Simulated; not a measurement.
# CH3FGeOS: single point in a Gaussian basis, by script

Wanted for CH3FGeOS: a single point in a Gaussian basis.

Program: an electronic-structure code, driven from Python. Level of theory: Hartree-Fock/cc-pVDZ. These are calculated values, not measurements.

**1. The structure**

Bond lengths: F1–Ge2 1.693 Å, Ge2–S3 2.191 Å, Ge2–C4 1.921 Å, Ge2–O5 1.863 Å, C4–O5 1.327 Å, S3–H6 1.407 Å, C4–H7 1.152 Å, C4–H8 1.077 Å. Angles: F1–Ge2–S3 116.3°, F1–Ge2–C4 123.7°, F1–Ge2–O5 107.9°, S3–Ge2–C4 117.7°, S3–Ge2–O5 106.9°, C4–Ge2–O5 41.0°, Ge2–S3–H6 93.3°, Ge2–C4–O5 67.2°, Ge2–C4–H7 112.3°, Ge2–C4–H8 118.2°, O5–C4–H7 109.2°, O5–C4–H8 115.4°, H7–C4–H8 121.8°, Ge2–O5–C4 71.8°.

The script holds or builds the structure itself.

**2. The code**

energy_ch3fgeos.py

```python
"""Single point of CH3FGeOS in a Gaussian basis."""

from dataclasses import dataclass

import dft
from ase import Atoms


@dataclass(frozen=True)
class Settings:
    basis: str = "cc-pVDZ"
    functional: str = "hf"


cfg = Settings()

atoms = Atoms(["F", "Ge", "S", "C", "O", "H", "H", "H"], positions=[
    (-1.7688, 1.3768, 0.9931),
    (-0.4168, 0.429, 0.6172),
    (1.4741, 1.0216, 1.5524),
    (-0.3347, -0.7611, -0.8886),
    (-0.1567, 0.5096, -1.2261),
    (2.1436, -0.138, 1.1214),
    (-1.3802, -1.102, -1.2329),
    (0.5315, -1.3929, -0.9924),
])
system = dft.Crystal.molecule_from_ase(atoms)

calculation = (
    system.calculation()
    .basis(gaussian=cfg.basis)
    .functional(cfg.functional)
)
out = calculation.run(threads=1)
r = out.report

for key in ("converged", "free_energy_ev", "reference_energy_ev", "n_frozen", "n_occupied", "n_virtual"):
    print(f"{key:22s} {r[key]}")

field = r["mean_field"]
print("<S^2> =", round(abs(field["state"]["spin_squared"]), 4), " all-electron relativity setting:", field["relativity"])
print("passes:", field["passes"])
if "symmetry" in field:
    print("occupied orbitals by irrep:", field["symmetry"]["occupied"])
```

**3. What the engine is handed**

The engine receives this input:

```yaml
crystal:
  periodic: [false, false, false]
  atoms:
    - { symbol: F, position_ang: [-1.7688, 1.3768, 0.9931] }
    - { symbol: Ge, position_ang: [-0.4168, 0.429, 0.6172] }
    - { symbol: S, position_ang: [1.4741, 1.0216, 1.5524] }
    - { symbol: C, position_ang: [-0.3347, -0.7611, -0.8886] }
    - { symbol: O, position_ang: [-0.1567, 0.5096, -1.2261] }
    - { symbol: H, position_ang: [2.1436, -0.138, 1.1214] }
    - { symbol: H, position_ang: [-1.3802, -1.102, -1.2329] }
    - { symbol: H, position_ang: [0.5315, -1.3929, -0.9924] }
basis:
  gaussian:
    orbitals: cc-pVDZ
hamiltonian:
  xc: hf
```

**4. Running it**

Run with:

```console
$ python energy_ch3fgeos.py
```

The program printed:

```text
converged              True
free_energy_ev         -73110.6979752392
reference_energy_ev    -73110.6979752392
n_frozen               0
n_occupied             [37, 37]
n_virtual              [65, 65]
<S^2> = 0.0  all-electron relativity setting: none
passes: {'evaluations': 11, 'products': 27}
occupied orbitals by irrep: [{'A': 37}, {'A': 37}]
```

Wall time 2.9 s (1 thread of Intel Xeon Platinum 8375C at 2.90GHz (Ice Lake), shared host); peak memory 0.28 GiB.

**5. The run's own record**

The report of the run holds:

| item | value |
| --- | --- |
| SCF cycles in all | 12 |
| orbitals | 102 |
| total energy (eV) | -73110.69798 |

**6. Summary of results**

```
    quantity           value
total energy  -73110.6980 eV
```

The run converged in 12 cycles with 102 orbitals. Total energies depend on the basis set; only differences at equal settings carry meaning. The geometry is a force-field or estimated start, not a minimum of this method, and the basis set is short of its limit.
